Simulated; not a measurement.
# Sc2As: one candidate structure, part 2 of 3

Where does Sc2As go from the start given, Fe2P type (P-62m, No. 189)?

DFT PBE, scalar-relativistic, plane waves, PAW. Earlier steps stand in the parts before.

**3. Coarse relaxation**

input.yaml, as its differences from that of step 2:

```diff
@@ -28 +28,6 @@
   eigenvalues: true
+relax:
+  adjacent_minimum: "off"
+  f_tol: 0.04
+  max_steps: 70
+  cell: { stress_tol: 0.4 }
```

Launch:

```sh
$ dft run input.yaml --threads 1 --pin off --max-ram 2560MiB --backend cpu --events-out ev --progress --plain --runs-dir out
```

Standard output:

```text
Warning: RAYON_NUM_THREADS=1 ignored (pool sized by the plan → 1); use --threads N
Engine: dft, x86_64-unknown-linux-gnu
Pseudopotentials: kind: paw
Pseudopotential: Sc, paw, valence charge 11, recommended cutoff 420 eV (normal), Sc.paw
Pseudopotential: As, paw, valence charge 15, recommended cutoff 420 eV (normal), As.paw
Functional definition: PBE
  parameter kappa = 0.804
  parameter beta = 0.06672455060314922
  exchange = pbe_x(kappa = kappa, mu = beta*pi^2/3)
  correlation = pbe_c(beta = beta)
Crystal: 9 atoms, lattice volume = 154.052 Å³
Basis set: ecut = 420 eV, 3013 PW (Γ), exchange–correlation on 90×90×54 points (8 copies of the dense FFT grid, shifted against one another)
Bands: 67, of which v1, the nominal top of the filled ones, is band 56 counted from 1 (55 counted from 0)
Symmetry: 12 space group operations
Space group: P-62m (ITA 189), of the structure as read, at distance tolerance 5.4e-5 Å
k-points: 9 of 36 (time reversal used)
Non-local potential: Sc, projectors of the file, l = 0: 3, l = 1: 2, l = 2: 3, l = 3: 1
Non-local potential: As, projectors of the file, l = 0: 2, l = 1: 2, l = 2: 3, l = 3: 1
PAW form: soft (Blöchl's): semilocal exchange-correlation on the pseudo side does not see the compensation charge
PAW one-centre angular grid: Sc, 590 points (default); XC on 64 Gauss nodes
PAW one-centre angular grid: As, 590 points (default); XC on 64 Gauss nodes
Initial density: superposition of atomic densities (neutral atoms: chi_scale 0, normalization atom), corrected by the library's trained network
Initial wavefunctions: pseudopotential atomic-orbital guess
Functional: x = pbe(κ = 0.804, μ = 0.2195149727645171), c = pbe(β = 0.06672455060314922)
SCF iter   1: F=—  HF=-27389.987833 eV  |F-HF|=—  |Δ(HF+E_count)|=         —  Δρ=3.94e-3  dr2=2.44e-2  ethr=1.77e-3  ⟨swp⟩=5.0  Hψ=2190  notcnv=0
preconditioner: auto → Kerker (q_TF=auto, 2.583 Å⁻¹)  [metal: Δε(μ)=0.025 eV  Ē_g=5.793 eV  σ=0.100 eV  W_gap=0.14  n_scr=44 (ndim 8)  ℏωp=17.2 eV  f_vac=0.000  D(μ)=13.88/eV (n_scr^D=166)]
SCF iter   2: F=—  HF=-27389.984323 eV  |F-HF|=—  |Δ(HF+E_count)|=   3.51e-3  Δρ=2.33e-3  dr2=9.87e-3  ethr=2.20e-5  ⟨swp⟩=1.7  Hψ=721  notcnv=0
SCF iter   3: F=—  HF=-27389.984266 eV  |F-HF|=—  |Δ(HF+E_count)|=   5.68e-5  Δρ=4.68e-4  dr2=6.92e-4  ethr=8.89e-6  ⟨swp⟩=2.6  Hψ=913  notcnv=0
SCF iter   4: F=—  HF=-27389.984107 eV  |F-HF|=—  |Δ(HF+E_count)|=   1.59e-4  Δρ=1.88e-4  dr2=1.32e-4  ethr=6.23e-7  ⟨swp⟩=2.0  Hψ=1008  notcnv=0
SCF iter   5: F=—  HF=-27389.984053 eV  |F-HF|=—  |Δ(HF+E_count)|=   5.40e-5  Δρ=1.01e-4  dr2=2.70e-5  ethr=1.19e-7  ⟨swp⟩=2.0  Hψ=1007  notcnv=0
SCF iter   6: F=—  HF=-27389.984016 eV  |F-HF|=—  |Δ(HF+E_count)|=   3.71e-5  Δρ=2.86e-5  dr2=1.65e-6  ethr=2.44e-8  ⟨swp⟩=2.0  Hψ=686  notcnv=0
SCF iter   7: F=-27389.984016 eV  HF=-27389.984016 eV  |F-HF|=2.67e-8  |Δ(HF+E_count)|=   2.16e-8  Δρ=6.41e-6  dr2=6.53e-8  ethr=9.01e-11  ⟨swp⟩=7.3  Hψ=2273  notcnv=0
SCF 1 converged in 7 iterations: F = -27389.984016 eV  dr2 = 6.53e-8
relax step   1: F+E_penalty+E_count = -27389.98401616 eV  Δ(F+E_penalty+E_count) = +0.000e0 eV  max|allowed force component| = 3.128e-1 eV/Å  Δτ_max = 0.0000 Å  P = +20.488 GPa  Ω = 154.052 Å³  (7 SCF iters, dr2 threshold 1.00e-7 eV, accepted)
Crystal: 9 atoms, lattice volume = 171.997 Å³
Basis set: ecut = 420 eV, 3367 PW (Γ), exchange–correlation on 90×90×54 points (8 copies of the dense FFT grid, shifted against one another)
Initial density: handed on by an earlier stage of this run
Initial wavefunctions: those handed on with the density
iter 1 solved again at ethr=2.16e-4 eV; its pass at ethr=3.10e-3 eV (dr2=2.40e-1 eV) is discarded
SCF iter   1: F=—  HF=-27391.659729 eV  |F-HF|=—  |Δ(HF+E_count)|=         —  Δρ=7.54e-3  dr2=2.45e-1  ethr=2.16e-4  ⟨swp⟩=1.2  Hψ=3035  notcnv=0
preconditioner: auto → Kerker (q_TF=auto, 2.536 Å⁻¹)  [metal: Δε(μ)=0.042 eV  Ē_g=5.589 eV  σ=0.100 eV  W_gap=0.23  n_scr=44 (ndim 8)  ℏωp=16.3 eV  f_vac=0.000  D(μ)=13.44/eV (n_scr^D=166)]
SCF iter   2: F=—  HF=-27391.628189 eV  |F-HF|=—  |Δ(HF+E_count)|=   3.15e-2  Δρ=3.69e-3  dr2=6.55e-2  ethr=2.16e-4  ⟨swp⟩=2.1  Hψ=764  notcnv=0
SCF iter   3: F=—  HF=-27391.616943 eV  |F-HF|=—  |Δ(HF+E_count)|=   1.12e-2  Δρ=1.25e-3  dr2=4.78e-3  ethr=5.90e-5  ⟨swp⟩=2.0  Hψ=1055  notcnv=0
SCF iter   4: F=—  HF=-27391.614236 eV  |F-HF|=—  |Δ(HF+E_count)|=   2.71e-3  Δρ=6.69e-4  dr2=1.36e-3  ethr=4.31e-6  ⟨swp⟩=2.0  Hψ=1051  notcnv=0
SCF iter   5: F=—  HF=-27391.614009 eV  |F-HF|=—  |Δ(HF+E_count)|=   2.27e-4  Δρ=1.58e-4  dr2=1.12e-4  ethr=1.23e-6  ⟨swp⟩=2.0  Hψ=1054  notcnv=0
SCF iter   6: F=—  HF=-27391.613977 eV  |F-HF|=—  |Δ(HF+E_count)|=   3.22e-5  Δρ=3.53e-5  dr2=4.02e-6  ethr=1.01e-7  ⟨swp⟩=2.0  Hψ=1054  notcnv=0
SCF iter   7: F=-27391.613975 eV  HF=-27391.613975 eV  |F-HF|=2.46e-7  |Δ(HF+E_count)|=   1.30e-6  Δρ=9.06e-6  dr2=2.07e-7  ethr=8.11e-10  ⟨swp⟩=8.7  Hψ=2821  notcnv=0
SCF 2 converged in 7 iterations: F = -27391.613975 eV  dr2 = 2.07e-7
relax step   2: F+E_penalty+E_count = -27391.61397512 eV  Δ(F+E_penalty+E_count) = -1.630e0 eV  max|allowed force component| = 1.970e-1 eV/Å  Δτ_max = 0.0169 Å  P = +5.348 GPa  Ω = 171.997 Å³  energy of the carried Pulay correction = -3.906e-3 eV  (7 SCF iters, dr2 threshold 9.00e-7 eV, accepted)
Crystal: 9 atoms, lattice volume = 176.948 Å³
Basis set: ecut = 420 eV, 3505 PW (Γ), exchange–correlation on 90×90×54 points (8 copies of the dense FFT grid, shifted against one another)
iter 1 solved again at ethr=2.42e-4 eV; its pass at ethr=3.10e-3 eV (dr2=2.69e-1 eV) is discarded
SCF iter   1: F=—  HF=-27391.942627 eV  |F-HF|=—  |Δ(HF+E_count)|=         —  Δρ=8.11e-3  dr2=2.70e-1  ethr=2.42e-4  ⟨swp⟩=1.2  Hψ=3581  notcnv=0
preconditioner: auto → Kerker (q_TF=auto, 2.524 Å⁻¹)  [metal: Δε(μ)=0.027 eV  Ē_g=5.444 eV  σ=0.100 eV  W_gap=0.15  n_scr=44 (ndim 8)  ℏωp=16.0 eV  f_vac=0.000  D(μ)=13.86/eV (n_scr^D=154)]
SCF iter   2: F=—  HF=-27391.910838 eV  |F-HF|=—  |Δ(HF+E_count)|=   3.18e-2  Δρ=4.19e-3  dr2=8.10e-2  ethr=2.42e-4  ⟨swp⟩=2.0  Hψ=733  notcnv=0
SCF iter   3: F=—  HF=-27391.896986 eV  |F-HF|=—  |Δ(HF+E_count)|=   1.39e-2  Δρ=9.14e-4  dr2=3.76e-3  ethr=7.30e-5  ⟨swp⟩=2.0  Hψ=743  notcnv=0
SCF iter   4: F=—  HF=-27391.896653 eV  |F-HF|=—  |Δ(HF+E_count)|=   3.33e-4  Δρ=4.14e-4  dr2=6.73e-4  ethr=3.39e-6  ⟨swp⟩=2.0  Hψ=1103  notcnv=0  defer=1
SCF iter   5: F=—  HF=-27391.895723 eV  |F-HF|=—  |Δ(HF+E_count)|=   9.30e-4  Δρ=2.11e-4  dr2=1.24e-4  ethr=6.06e-7  ⟨swp⟩=2.0  Hψ=1036  notcnv=0  defer=1
SCF iter   6: F=—  HF=-27391.895488 eV  |F-HF|=—  |Δ(HF+E_count)|=   2.35e-4  Δρ=5.57e-5  dr2=5.77e-6  ethr=1.11e-7  ⟨swp⟩=2.0  Hψ=1054  notcnv=0  defer=1
SCF iter   7: F=—  HF=-27391.895479 eV  |F-HF|=—  |Δ(HF+E_count)|=   9.06e-6  Δρ=1.68e-5  dr2=6.78e-7  ethr=8.11e-10  ⟨swp⟩=10.4  Hψ=3273  notcnv=0
SCF iter   8: F=-27391.895478 eV  HF=-27391.895478 eV  |F-HF|=5.32e-8  |Δ(HF+E_count)|=   6.43e-7  Δρ=4.22e-6  dr2=5.05e-8  ethr=6.11e-10  ⟨swp⟩=4.2  Hψ=2156  notcnv=0
the search or the solves at the SCF's close seem to have found levels that the self-consistency loop had missed (the run counts 1). By its estimate they hold under 1e-12 electrons; where the run keeps them, the occupations were computed again with them
SCF 3 converged in 8 iterations: F = -27391.895478 eV  dr2 = 5.05e-8
relax step   3: F+E_penalty+E_count = -27391.89547840 eV  Δ(F+E_penalty+E_count) = -2.815e-1 eV  max|allowed force component| = 2.406e-1 eV/Å  Δτ_max = 0.0883 Å  P = +1.766 GPa  Ω = 176.948 Å³  energy of the carried Pulay correction = -4.910e-3 eV  (8 SCF iters, dr2 threshold 9.00e-7 eV, accepted)
Crystal: 9 atoms, lattice volume = 180.172 Å³
Basis set: ecut = 420 eV, 3529 PW (Γ), exchange–correlation on 90×90×54 points (8 copies of the dense FFT grid, shifted against one another)
iter 1 solved again at ethr=1.42e-5 eV; its pass at ethr=3.10e-3 eV (dr2=1.58e-2 eV) is discarded
SCF iter   1: F=—  HF=-27391.942221 eV  |F-HF|=—  |Δ(HF+E_count)|=         —  Δρ=2.28e-3  dr2=1.58e-2  ethr=1.42e-5  ⟨swp⟩=2.1  Hψ=3477  notcnv=0
preconditioner: auto → Kerker (q_TF=auto, 2.517 Å⁻¹)  [metal: Δε(μ)=0.003 eV  Ē_g=5.416 eV  σ=0.100 eV  W_gap=0.02  n_scr=44 (ndim 8)  ℏωp=15.9 eV  f_vac=0.000  D(μ)=14.97/eV (n_scr^D=178)]
SCF iter   2: F=—  HF=-27391.939915 eV  |F-HF|=—  |Δ(HF+E_count)|=   2.31e-3  Δρ=1.22e-3  dr2=4.64e-3  ethr=1.42e-5  ⟨swp⟩=1.9  Hψ=636  notcnv=0
SCF iter   3: F=—  HF=-27391.938885 eV  |F-HF|=—  |Δ(HF+E_count)|=   1.03e-3  Δρ=2.21e-4  dr2=1.37e-4  ethr=4.18e-6  ⟨swp⟩=2.0  Hψ=758  notcnv=0
SCF iter   4: F=—  HF=-27391.938680 eV  |F-HF|=—  |Δ(HF+E_count)|=   2.04e-4  Δρ=7.08e-5  dr2=1.25e-5  ethr=1.23e-7  ⟨swp⟩=2.1  Hψ=1080  notcnv=0
SCF iter   5: F=—  HF=-27391.938659 eV  |F-HF|=—  |Δ(HF+E_count)|=   2.16e-5  Δρ=4.06e-5  dr2=3.03e-6  ethr=1.12e-8  ⟨swp⟩=2.2  Hψ=1067  notcnv=0
SCF iter   6: F=-27391.938658 eV  HF=-27391.938658 eV  |F-HF|=1.68e-7  |Δ(HF+E_count)|=   1.61e-7  Δρ=7.60e-6  dr2=9.19e-8  ethr=8.11e-10  ⟨swp⟩=8.1  Hψ=2793  notcnv=0
SCF 4 converged in 6 iterations: F = -27391.938658 eV  dr2 = 9.19e-8
relax step   4: F+E_penalty+E_count = -27391.93865832 eV  Δ(F+E_penalty+E_count) = -4.318e-2 eV  max|allowed force component| = 1.079e-1 eV/Å  Δτ_max = 0.0311 Å  P = +0.225 GPa  Ω = 180.172 Å³  energy of the carried Pulay correction = -5.548e-3 eV  (6 SCF iters, dr2 threshold 9.00e-7 eV, accepted)
Crystal: 9 atoms, lattice volume = 180.667 Å³
iter 1 solved again at ethr=2.25e-6 eV; its pass at ethr=3.10e-3 eV (dr2=2.50e-3 eV) is discarded
SCF iter   1: F=—  HF=-27391.944562 eV  |F-HF|=—  |Δ(HF+E_count)|=         —  Δρ=1.02e-3  dr2=2.41e-3  ethr=2.25e-6  ⟨swp⟩=2.1  Hψ=2820  notcnv=0
preconditioner: auto → Kerker (q_TF=auto, 2.516 Å⁻¹)  [metal: Δε(μ)=0.029 eV  Ē_g=5.433 eV  σ=0.100 eV  W_gap=0.16  n_scr=44 (ndim 8)  ℏωp=15.9 eV  f_vac=0.000  D(μ)=14.91/eV (n_scr^D=178)]
SCF iter   2: F=—  HF=-27391.944215 eV  |F-HF|=—  |Δ(HF+E_count)|=   3.47e-4  Δρ=5.91e-4  dr2=8.52e-4  ethr=2.18e-6  ⟨swp⟩=1.3  Hψ=606  notcnv=0
SCF iter   3: F=—  HF=-27391.944008 eV  |F-HF|=—  |Δ(HF+E_count)|=   2.07e-4  Δρ=1.10e-4  dr2=3.64e-5  ethr=7.67e-7  ⟨swp⟩=2.0  Hψ=1052  notcnv=0
SCF iter   4: F=—  HF=-27391.943878 eV  |F-HF|=—  |Δ(HF+E_count)|=   1.31e-4  Δρ=4.55e-5  dr2=5.45e-6  ethr=3.28e-8  ⟨swp⟩=2.0  Hψ=1103  notcnv=0
SCF iter   5: F=—  HF=-27391.943875 eV  |F-HF|=—  |Δ(HF+E_count)|=   2.47e-6  Δρ=2.08e-5  dr2=7.74e-7  ethr=4.91e-9  ⟨swp⟩=2.0  Hψ=1058  notcnv=0
SCF iter   6: F=-27391.943875 eV  HF=-27391.943875 eV  |F-HF|=1.74e-8  |Δ(HF+E_count)|=   4.19e-8  Δρ=3.56e-6  dr2=3.55e-8  ethr=6.56e-10  ⟨swp⟩=6.1  Hψ=2630  notcnv=0
SCF 5 converged in 6 iterations: F = -27391.943875 eV  dr2 = 3.55e-8
relax step   5: F+E_penalty+E_count = -27391.94387515 eV  Δ(F+E_penalty+E_count) = -5.217e-3 eV  max|allowed force component| = 2.954e-2 eV/Å  Δτ_max = 0.0158 Å  P = -0.052 GPa  Ω = 180.667 Å³  energy of the carried Pulay correction = -5.644e-3 eV  (6 SCF iters, dr2 threshold 7.28e-7 eV, accepted)
Basis set: ecut = 420 eV, 3529 PW (Γ), exchange–correlation on 100×100×54 points (8 copies of the dense FFT grid, shifted against one another)
Initial wavefunctions: pseudopotential atomic-orbital guess (no wavefunctions were taken with the density)
iter 1 solved again at ethr=3.18e-7 eV; its pass at ethr=3.10e-3 eV (dr2=3.53e-4 eV) is discarded
SCF iter   1: F=—  HF=-27391.951295 eV  |F-HF|=—  |Δ(HF+E_count)|=         —  Δρ=2.29e-4  dr2=1.13e-5  ethr=3.18e-7  ⟨swp⟩=3.1  Hψ=3543  notcnv=0
preconditioner: auto → Kerker (q_TF=auto, 2.516 Å⁻¹)  [metal: Δε(μ)=0.027 eV  Ē_g=5.430 eV  σ=0.100 eV  W_gap=0.15  n_scr=44 (ndim 8)  ℏωp=15.9 eV  f_vac=0.000  D(μ)=14.84/eV (n_scr^D=178)]
SCF iter   2: F=—  HF=-27391.951376 eV  |F-HF|=—  |Δ(HF+E_count)|=   8.15e-5  Δρ=1.23e-4  dr2=3.23e-6  ethr=1.01e-8  ⟨swp⟩=2.2  Hψ=800  notcnv=0
SCF iter   3: F=—  HF=-27391.951404 eV  |F-HF|=—  |Δ(HF+E_count)|=   2.74e-5  Δρ=7.61e-6  dr2=2.48e-8  ethr=2.91e-9  ⟨swp⟩=3.0  Hψ=1222  notcnv=0
iter 4 did not close the SCF: its close was put off for the readings that it lacked (scf_convergence_deferred on its scf_iter line)
SCF iter   4: F=-27391.951404 eV  HF=-27391.951404 eV  |F-HF|=5.31e-10  |Δ(HF+E_count)|=   1.28e-8  Δρ=1.66e-6  dr2=2.48e-9  ethr=2.23e-11  ⟨swp⟩=2.0  Hψ=1054  notcnv=0
iter 5 did not close the SCF: its close was put off for the readings that it lacked (scf_convergence_deferred on its scf_iter line)
SCF iter   5: F=-27391.951404 eV  HF=-27391.951404 eV  |F-HF|=5.68e-10  |Δ(HF+E_count)|=   1.51e-9  Δρ=7.45e-7  dr2=7.10e-10  ethr=2.23e-12  ⟨swp⟩=2.0  Hψ=1056  notcnv=0
SCF iter   6: F=-27391.951404 eV  HF=-27391.951404 eV  |F-HF|=2.91e-11  |Δ(HF+E_count)|=  6.98e-10  Δρ=1.88e-7  dr2=9.26e-11  ethr=1.00e-12  ⟨swp⟩=2.7  Hψ=1751  notcnv=0
SCF 6 converged in 6 iterations: F = -27391.951404 eV  dr2 = 9.26e-11
relax step   6: F+E_penalty+E_count = -27391.95140391 eV  Δ(F+E_penalty+E_count) = -7.529e-3 eV  max|allowed force component| = 2.988e-2 eV/Å  Δτ_max = 0.0000 Å  P = -0.010 GPa  Ω = 180.667 Å³  stress off target by 6.93e-2 GPa  SCF on the basis re-selected at this cell (its energy is not comparable with the rows above)  (6 SCF iters)
basis re-selected at this cell: Δ(F+E_penalty+E_count) = -7.529e-3 eV, ΔP = +0.042 GPa vs the last step (what re-selecting the basis moved, of the pressure what is left beyond the Pulay correction that the steps carried, after the strain that the cell walked since its last selection, with what the two solves' SCF thresholds leave and, on support functions, any second-order correction that the steps lacked; it is no measure of the basis error at this ecutwfc). The dense FFT grid was sized anew with the basis: this SCF ran on 50×50×27 points, the steps before it on 45×45×27, so part of this shift can come from that change (see relax.cell in the input reference). This SCF's stress stands 6.93e-2 GPa from its target on what of the cell is left free (relax.cell.stress_tol is 4.00e-1 GPa) and its largest allowed force component is 2.99e-2 eV/Å (relax.f_tol is 4.00e-2 eV/Å): within both
SCF converged after 6 iterations
Free energy (F): -27391.951404 eV
Harris-Foulkes:  -27391.951404 eV  (|F-HF|=2.91e-11)
Internal energy: -27391.877212 eV  (E = F + TS)
E sigma→0 (E₀):  -27391.914308 eV
Entropy (-TS):   -0.074192 eV (-8.244 meV/atom)
Fermi energy:    11.822469 eV
--- Per-component energies (eV) ---
  E_band       = -1477.222417
  E_kinetic    = 1889.317933
  E_local      = -9549.206563  (includes V_loc(G=0)·N_el)
  E_nonlocal   = -1511.981336
  E_hartree    = 4362.208979
  E_xc         = -870.863391
  E_vxc        = -1022.832258  (∫ρ·V_xc dr)
  E_paw        = -11242.592038  (= ΣΔE_a)
  E_vpaw       = -6.938333  (= ΣTr[D̂ρ^β])
  E_aug_tail   = 0.000087  (compensation charges beyond the density's cutoff)
  E_ewald      = -10468.760881
  E_smearing   = -0.074192  (= −TS)
  E_closure    = 0.000000  (closes the sum)
  Σ components = -27391.951404   (vs F -27391.951404, Δ=0.00e0)
--- Forces (eV/Å), atoms counted from 1 ---
  atom   1  Sc    -0.02988018    -0.00000000     0.00000000
  atom   2  Sc     0.01494009     0.02587699     0.00000000
  atom   3  Sc     0.01494009    -0.02587699     0.00000000
  atom   4  Sc     0.00877412     0.00000000     0.00000000
  atom   5  Sc    -0.00438706    -0.00759861     0.00000000
  atom   6  Sc    -0.00438706     0.00759861     0.00000000
  atom   7  As    -0.00000000    -0.00000000     0.00000000
  atom   8  As     0.00000000     0.00000000     0.00000000
  atom   9  As    -0.00000000     0.00000000     0.00000000
  max |Σ_I F_I| component: 2.41e-17 eV/Å
--- Stress (GPa, compression-positive) ---
        0.020289       0.000000       0.000000
        0.000000       0.020289       0.000000
        0.000000       0.000000      -0.069273
  P = ⅓ Tr σ = -0.0096 GPa (-0.096 kbar)
--- Band table (eV; the first three rows and the last of 9) ---
  k-point 0: bands = ["-37.6461", "-37.6383", "-37.6383", "-37.3115", "-37.3014", "-37.3014", "-23.6340", "-23.6340", "-23.6194", "-23.6194", "-23.6034", "-23.5475", "-23.5475", "-23.5466", "-23.5466", "-23.5455", "-23.5455", "-23.5443", "-23.5443", "-23.5439", "-23.5439", "-16.3691", "-16.3357", "-16.3183", "-16.2979", "-16.2979", "-16.2940", "-16.2940", "-16.2844", "-16.2844", "-16.0293", "-16.0293", "-16.0208", "-15.9423", "-15.9398", "-15.9398", "-15.9276", "-15.9115", "-15.9115", "0.1118", "0.8294", "1.0443", "7.4773", "7.4773", "7.7013", "7.7013", "9.1661", "9.1661", "9.2962", "9.8342", "10.6869", "10.8452", "11.5289", "11.6932", "11.6932", "11.8276", "11.8276", "12.5730", "12.5730", "13.1624", "13.1624", "13.2201", "13.6420", "13.6420", "13.7074", "13.8817", "13.8817"]
  k-point 1: bands = ["-37.6428", "-37.6372", "-37.6372", "-37.3125", "-37.3004", "-37.3004", "-23.6342", "-23.6342", "-23.6193", "-23.6193", "-23.6021", "-23.5475", "-23.5475", "-23.5466", "-23.5466", "-23.5445", "-23.5445", "-23.5445", "-23.5445", "-23.5443", "-23.5443", "-16.3555", "-16.3487", "-16.3479", "-16.3479", "-16.3150", "-16.3150", "-16.2761", "-16.2701", "-16.2701", "-16.0455", "-16.0004", "-16.0004", "-15.9689", "-15.9580", "-15.9469", "-15.9469", "-15.9077", "-15.9077", "0.4603", "0.9828", "1.1568", "7.9181", "7.9181", "8.0661", "8.0661", "8.1804", "8.3858", "8.9719", "9.0655", "9.0655", "11.3393", "11.3393", "11.5512", "11.5512", "11.8697", "12.2760", "12.5375", "12.5375", "12.8318", "12.8318", "13.1215", "13.4491", "14.0722", "14.0722", "14.2709", "14.2709"]
  k-point 2: bands = ["-37.6394", "-37.6361", "-37.6361", "-37.3136", "-37.2993", "-37.2993", "-23.6343", "-23.6343", "-23.6193", "-23.6193", "-23.6007", "-23.5475", "-23.5475", "-23.5466", "-23.5466", "-23.5449", "-23.5449", "-23.5443", "-23.5443", "-23.5436", "-23.5436", "-16.3906", "-16.3906", "-16.3622", "-16.3337", "-16.3337", "-16.3265", "-16.2587", "-16.2587", "-16.2395", "-16.0733", "-16.0140", "-15.9842", "-15.9842", "-15.9754", "-15.9314", "-15.9314", "-15.9202", "-15.9202", "0.9413", "1.0845", "1.2796", "7.0942", "7.3901", "8.2604", "8.3761", "8.3761", "8.5839", "8.5839", "8.9481", "8.9481", "11.0666", "11.0666", "11.3692", "11.3692", "11.8002", "11.9873", "11.9873", "12.8383", "13.0513", "13.0513", "13.1345", "14.2450", "14.3907", "14.3907", "14.3931", "14.5095"]
  k-point 8: bands = ["-37.6377", "-37.6377", "-37.6361", "-37.3133", "-37.2994", "-37.2994", "-23.6343", "-23.6343", "-23.6193", "-23.6193", "-23.6007", "-23.5472", "-23.5471", "-23.5471", "-23.5469", "-23.5448", "-23.5446", "-23.5446", "-23.5444", "-23.5435", "-23.5435", "-16.3866", "-16.3866", "-16.3670", "-16.3274", "-16.3269", "-16.3269", "-16.2835", "-16.2487", "-16.2487", "-16.0531", "-16.0150", "-16.0150", "-15.9689", "-15.9547", "-15.9547", "-15.9336", "-15.9153", "-15.9153", "0.9452", "1.1908", "1.1908", "6.9251", "7.4192", "7.4192", "8.6168", "8.6168", "8.6319", "8.7736", "8.7736", "9.2139", "11.2546", "11.5805", "11.5805", "11.6837", "11.6837", "11.7041", "11.7819", "13.0054", "13.0054", "13.0367", "13.0367", "14.2811", "14.4038", "14.4564", "14.4564", "14.4909"]
--- Relaxed structure (5 steps of the walk, 5 accepted, 1 SCFs on fresh bases) ---
  F+E_penalty+E_count = -27391.95140391 eV   max|allowed force component| = 2.988e-2 eV/Å   (the final SCF, on the basis selected at the relaxed cell)
  cell:  # Å, volume = 180.6668 Å³
    - [7.330327996757425, 3.146482824043743e-11, 0.0]
    - [-3.6651639984059616, 6.348250263248491, 0.0]
    - [0.0, 0.0, 3.8824062309652114]
  atoms:
    - { symbol: Sc, position: [0.259962509155726, -1.549975678634357e-19, 0.0] }
    - { symbol: Sc, position: [0.740037490844274, 0.740037490844274, 0.0] }
    - { symbol: Sc, position: [0.0, 0.259962509155726, 0.0] }
    - { symbol: Sc, position: [0.5976798835832035, -4.90391329737136e-19, 0.5] }
    - { symbol: Sc, position: [0.4023201164167964, 0.4023201164167963, 0.5] }
    - { symbol: Sc, position: [-1.1102230246251565e-16, 0.5976798835832035, 0.5] }
    - { symbol: As, position: [0.33333333333333337, 0.6666666666666667, 0.0] }
    - { symbol: As, position: [0.6666666666666667, 0.3333333333333333, 0.0] }
    - { symbol: As, position: [-2.9547221533872145e-19, -1.3237701146152967e-19, 0.5] }
```

It took 2 min on 1 thread of AMD EPYC 7R43 (Zen 3), shared host; peak memory 0.49 GiB.

The steps of the relaxation:

| step | E - E(step 1) (eV/cell) | largest force component (eV/Å) | pressure (GPa) | volume (Å³) |
| --- | --- | --- | --- | --- |
| 1 | 0.0000 | 0.3128 | 20.49 | 154.05 |
| 2 | -1.6300 | 0.1970 | 5.35 | 172.00 |
| 3 | -1.9115 | 0.2406 | 1.77 | 176.95 |
| 4 | -1.9546 | 0.1079 | 0.22 | 180.17 |
| 5 | -1.9599 | 0.0295 | -0.05 | 180.67 |
| 6 | -1.9674 | 0.0299 | -0.01 | 180.67 |

Step 1 is the start. Step 6 repeats the geometry before it on a plane-wave basis chosen anew for that cell, so its energy need not be comparable with the rows above.

|  | before | after | change |
| --- | --- | --- | --- |
| a (Å) | 6.725 | 7.330 | +9.0 % |
| b (Å) | 6.725 | 7.330 | +9.0 % |
| c (Å) | 3.933 | 3.882 | -1.3 % |
| volume (Å³/atom) | 17.12 | 20.07 | +17.3 % |
| shortest distance (Å) | 2.542 | 2.720 | +7.0 % |
| space group (0.01 Å) | P-62m | P-62m | same |

Forces and stress were held to the start's 12 operations: a distortion of lower symmetry was not tested.

[end of part 2 of 3]
